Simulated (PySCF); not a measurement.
# Changing the system itself: SnI⁺

How does SnI⁺ answer to another spin, charge, distance or environment?

Program: PySCF 2.14.0. Level of theory: each script names its method and basis. These are calculated values, not measurements.

5 further runs of the same task are left out: 2 for a known fault of the program, 3 that didn't finish.

## 1. The starting structure

SnI⁺: 2 atoms, charge 1, spin multiplicity 1.

Bond lengths: Sn1–I2 2.760 Å.

## 2. The base run

File input.py:

```python
from pyscf import gto, scf

mol = gto.M(
    atom='Sn 0 0 0; I 0 0 2.76',
    basis='lanl2dz',
    ecp={'Sn': 'lanl2dz', 'I': 'lanl2dz'},
    charge=1,
    spin=0,
    verbose=3,
)
mf = scf.RHF(mol)
mf.kernel()
mf.dip_moment()
print('orbital energies (hartree):', mf.mo_energy[..., max(0, mol.nelec[1]-3):mol.nelec[0]+3].round(4))
```

Launch:

```console
OMP_NUM_THREADS=1 python input.py
```

Its log is not repeated here.

In short: E(SCF) = -14.180688 Eh.

The bond length is a typed value, not an optimised one. The dipole of an ion depends on the origin.

## 3. Charge +0 (doublet, UHF)

Run 1 changes charge: 1 → 0; spin (2S): 0 → 1; SCF type: RHF → UHF.

File input.py:

```python
from pyscf import gto, scf

mol = gto.M(
    atom='Sn 0 0 0; I 0 0 2.76',
    basis='lanl2dz',
    ecp={'Sn': 'lanl2dz', 'I': 'lanl2dz'},
    charge=0,
    spin=1,
    verbose=3,
)
mf = scf.UHF(mol)
mf.kernel()
mf.dip_moment()
print('orbital energies (hartree):', [e[max(0, n-3):n+3].round(4) for e, n in zip(mf.mo_energy, mol.nelec)])
```

Launch:

```console
OMP_NUM_THREADS=1 python input.py
```

Log:

```text
converged SCF energy = -14.4420965158887  <S^2> = 0.75342814  2S+1 = 2.0034252
Dipole moment(X, Y, Z, Debye):  0.00000, -0.00000, -4.09375
orbital energies (hartree): [array([-0.3655, -0.3638, -0.273 , -0.0349,  0.045 ,  0.3038]), array([-0.3653, -0.36  , -0.3534, -0.0161,  0.017 ,  0.061 ])]
```

It took 0.66 s on 1 thread of Intel Xeon Platinum 8488C, shared host.

This run: E(SCF) = -14.442097 Eh (-7.1133 eV from the base), ⟨S²⟩ = 0.753, μ = 4.09 D.

## 4. Bond 2.843 Å

Run 2 changes bond length: 2.76 Å → 2.843 Å.

input.py, as its differences from that of step 2:

```diff
@@ -3,3 +3,3 @@
 mol = gto.M(
-    atom='Sn 0 0 0; I 0 0 2.76',
+    atom='Sn 0 0 0; I 0 0 2.843',
     basis='lanl2dz',
```

Launch:

```console
OMP_NUM_THREADS=1 python input.py
```

Log:

```text
converged SCF energy = -14.1774962319686

WARN: System has nonzero charge 1; the dipole moment is origin-dependent.
Location of origin: [0. 0. 0.]

Dipole moment(X, Y, Z, Debye):  0.00000, -0.00000, -0.50495
orbital energies (hartree): [-0.5674 -0.5556 -0.5556 -0.2501 -0.2501 -0.1704]
```

Run time: 0.57 s. Hardware: 1 thread of Intel Xeon Platinum 8488C, shared host.

Outcome: E(SCF) = -14.177496 Eh (+0.0869 eV from the base).

## 5. Lengths in bohr

Run 3 changes length unit: angstrom → bohr; bond length: 2.76 Å → 2.76 bohr.

input.py, as its differences from that of step 2:

```diff
@@ -8,2 +8,3 @@
     spin=0,
+    unit='bohr',
     verbose=3,
```

Launch:

```console
OMP_NUM_THREADS=1 python input.py
```

Log:

```text
converged SCF energy = -12.6734250336849

WARN: System has nonzero charge 1; the dipole moment is origin-dependent.
Location of origin: [0. 0. 0.]

Dipole moment(X, Y, Z, Debye):  0.00000, -0.00000,  5.12691
orbital energies (hartree): [-0.793  -0.793  -0.5154 -0.1552 -0.1552 -0.0094]
```

Wall time 0.55 s (1 thread of Intel Xeon Platinum 8488C, shared host).

The length unit (bohr) was meant as a poor choice, so the numbers below may not describe SnI⁺ as the base run means it. This run: E(SCF) = -12.673425 Eh.

## 6. Bond 2.953 Å

Run 4 changes bond length: 2.76 Å → 2.953 Å.

input.py, as its differences from that of step 2:

```diff
@@ -3,3 +3,3 @@
 mol = gto.M(
-    atom='Sn 0 0 0; I 0 0 2.76',
+    atom='Sn 0 0 0; I 0 0 2.953',
     basis='lanl2dz',
```

Launch:

```console
OMP_NUM_THREADS=1 python input.py
```

Log:

```text
converged SCF energy = -14.1710235020676

WARN: System has nonzero charge 1; the dipole moment is origin-dependent.
Location of origin: [0. 0. 0.]

Dipole moment(X, Y, Z, Debye):  0.00000, -0.00000, -0.87429
orbital energies (hartree): [-0.5591 -0.5457 -0.5457 -0.2543 -0.2543 -0.1851]
```

Wall time 0.59 s (1 thread of Intel Xeon Platinum 8488C, shared host).

This run: E(SCF) = -14.171024 Eh (+0.2630 eV from the base).

## 7. Electric field 0.005 a.u.

Run 5 changes electric field: none → 0.005 a.u.

input.py, as its differences from that of step 2:

```diff
@@ -11,2 +11,7 @@
 mf = scf.RHF(mol)
+field = 0.005  # electric field along z, atomic units
+h = mf.get_hcore() + field*mol.intor('int1e_r')[2]
+mf.get_hcore = lambda *args: h
+e_nuc = mol.energy_nuc() - field*mol.atom_charges() @ mol.atom_coords()[:, 2]
+mf.energy_nuc = lambda *args: e_nuc
 mf.kernel()
```

Launch:

```console
OMP_NUM_THREADS=1 python input.py
```

Log:

```text
converged SCF energy = -14.1815983236076

WARN: System has nonzero charge 1; the dipole moment is origin-dependent.
Location of origin: [0. 0. 0.]

Dipole moment(X, Y, Z, Debye):  0.00000, -0.00000,  1.12341
orbital energies (hartree): [-0.5607 -0.5488 -0.5488 -0.2389 -0.2389 -0.1497]
```

Run time: 0.57 s. Hardware: 1 thread of Intel Xeon Platinum 8488C, shared host.

Result: E(SCF) = -14.181598 Eh.

## 8. Comparison

```
                          run  E(SCF) (hartree)  from base (eV)  SCF dipole (D)
                         base        -14.180688               0             n/a
     charge +0 (doublet, UHF)        -14.442097         -7.1133            4.09
                 bond 2.843 Å        -14.177496         +0.0869             n/a
lengths in bohr (poor choice)        -12.673425  not comparable             n/a
                 bond 2.953 Å        -14.171024         +0.2630             n/a
    electric field 0.005 a.u.        -14.181598  not comparable             n/a
```

At the SCF level, adding an electron (to the doublet) releases 7.11 eV at fixed geometry. Rows marked «poor choice» come from settings spoiled on purpose.
